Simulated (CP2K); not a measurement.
# CH4OSeSi (SMILES O=C([SiH3])[SeH]): PM6 (irac yes)

Wanted: energy and forces of CH4OSeSi. 

The results are computed with CP2K 2026.2.

2 further runs of the same task are left out: 2 set aside as unsound or not needed.

### Step 1. Starting point

CH4OSeSi: 8 atoms, total charge 0, spin state singlet. As SMILES, `O=C([SiH3])[SeH]`. Geometry: a GFN2-xTB relaxation, a rough one for these elements and not checked as a minimum. This is one conformer, not always the lowest.

Bond lengths: O1–C2 1.192 Å, C2–Si3 1.930 Å, C2–Se4 1.969 Å, Si3–H5 1.463 Å, Si3–H6 1.463 Å, Si3–H7 1.456 Å, Se4–H8 1.451 Å. Angles: O1–C2–Si3 124.4°, O1–C2–Se4 117.9°, Si3–C2–Se4 117.7°, C2–Si3–H5 105.6°, C2–Si3–H6 105.7°, C2–Si3–H7 106.2°, C2–Se4–H8 93.9°, H5–Si3–H6 111.0°, H5–Si3–H7 113.8°, H6–Si3–H7 113.7°.

### Step 2. Energy and gradient at PM6 (irac yes)

File molecule.xyz:

```xyz
8

O      1.795490    -1.021210     0.588820
C      0.677850    -0.739100     0.283680
Si     0.085700     1.042930    -0.161960
Se    -0.654630    -2.187740     0.224570
H     -0.446980     0.952390    -1.521850
H     -0.973350     1.359010     0.796510
H      1.256390     1.900780    -0.045780
H     -1.740450    -1.307060    -0.163980
```

File calc.py:

```python
import numpy as np
from ase.io import read
from ase.calculators.cp2k import CP2K

atoms = read("molecule.xyz")
atoms.set_cell([19.5, 20.1, 18.3])
atoms.center()
template = """
&FORCE_EVAL
    METHOD QUICKSTEP
    &DFT
        &QS
            METHOD PM6
            EPS_DEFAULT 1.0E-10
            &SE
                &COULOMB
                    CUTOFF [angstrom] 50
                    RC_RANGE [angstrom] 0
                &END COULOMB
                &EXCHANGE
                    CUTOFF [angstrom] 50
                    RC_RANGE [angstrom] 0
                &END EXCHANGE
            &END SE
        &END QS
        &POISSON
            PERIODIC NONE
            POISSON_SOLVER ANALYTIC
        &END POISSON
        &SCF
            SCF_GUESS ATOMIC
            EPS_SCF 1.0E-07
            MAX_SCF 50
            &OT
                MINIMIZER DIIS
                PRECONDITIONER FULL_ALL
                ALGORITHM IRAC
            &END OT
            &OUTER_SCF
                EPS_SCF 1.0E-07
                MAX_SCF 10
            &END OUTER_SCF
        &END SCF
        &PRINT
            &MOMENTS
                PERIODIC F
                REFERENCE COM
                MAX_MOMENT 1
            &END MOMENTS
            &MO_CUBES
                NLUMO 3
                NHOMO -1
                WRITE_CUBE F
            &END MO_CUBES
            &HIRSHFELD OFF
            &END HIRSHFELD
        &END PRINT
    &END DFT
    &SUBSYS
    &END SUBSYS
&END FORCE_EVAL
"""
calculator = CP2K(command="cp2k.psmp -s", label="job", inp=template, basis_set=None, basis_set_file=None, potential_file=None, pseudo_potential=None, xc=None, cutoff=None, max_scf=None, charge=None, uks=False,
            force_eval_method=None, print_level="LOW", poisson_solver=None, stress_tensor=False)
atoms.calc = calculator
print("E / eV:", round(atoms.get_potential_energy(), 6))
forces = atoms.get_forces()
print(np.array2string(forces, precision=5, suppress_small=True))
print("largest force / (eV/A): %.4f" % np.linalg.norm(forces, axis=1).max())
```

Run with:

```bash
$ OMP_NUM_THREADS=1 python calc.py
```

What it wrote:

```text
E / eV: -682.240881
[[ 0.73096 -0.41839  0.24071]
 [-0.33823  0.18096 -0.11184]
 [-0.22953 -0.23734 -0.01393]
 [ 0.21922 -0.20338  0.08587]
 [-0.07157  0.04661 -0.29799]
 [-0.19158  0.13311  0.21144]
 [ 0.24076  0.30629 -0.00001]
 [-0.36004  0.19215 -0.11424]]
largest force / (eV/A): 0.8760
```

job.out:

```text
CP2K| version string:                                       CP2K version 2026.2
 CP2K| Input file name                                                   job.inp

[... 16 lines left out ...]
 *** WARNING in qs_kind_types.F:2264 :: Information provided in the input ***
[... 8 lines left out ...]
 *** WARNING in qs_kind_types.F:2264 :: Information provided in the input ***
[... 82 lines left out ...]
  *** SCF run converged in    33 steps ***
[... 11 lines left out ...]
  outer SCF iter =    1 RMS gradient =   0.97E-07 energy =        -25.0718921239
[... 3 lines left out ...]
 SE_DIPOLE| Moment [a.u.]           0.78806988      -1.30601054       0.40417738
[... 3 lines left out ...]
 *** WARNING in qs_scf_post_se.F:140 :: Printing of MO cube files not ***
[... 28 lines left out ...]
 -------------------------------------------------------------------------------
```

Wall time 0.99 s (1 thread of Arm Neoverse V1, shared host).

### Step 3. Results

Level: PM6 (irac yes).

```
         quantity           value
     total energy    -25.07189 Eh
    dipole moment          4.01 D
heat of formation  -26.2 kcal/mol
```
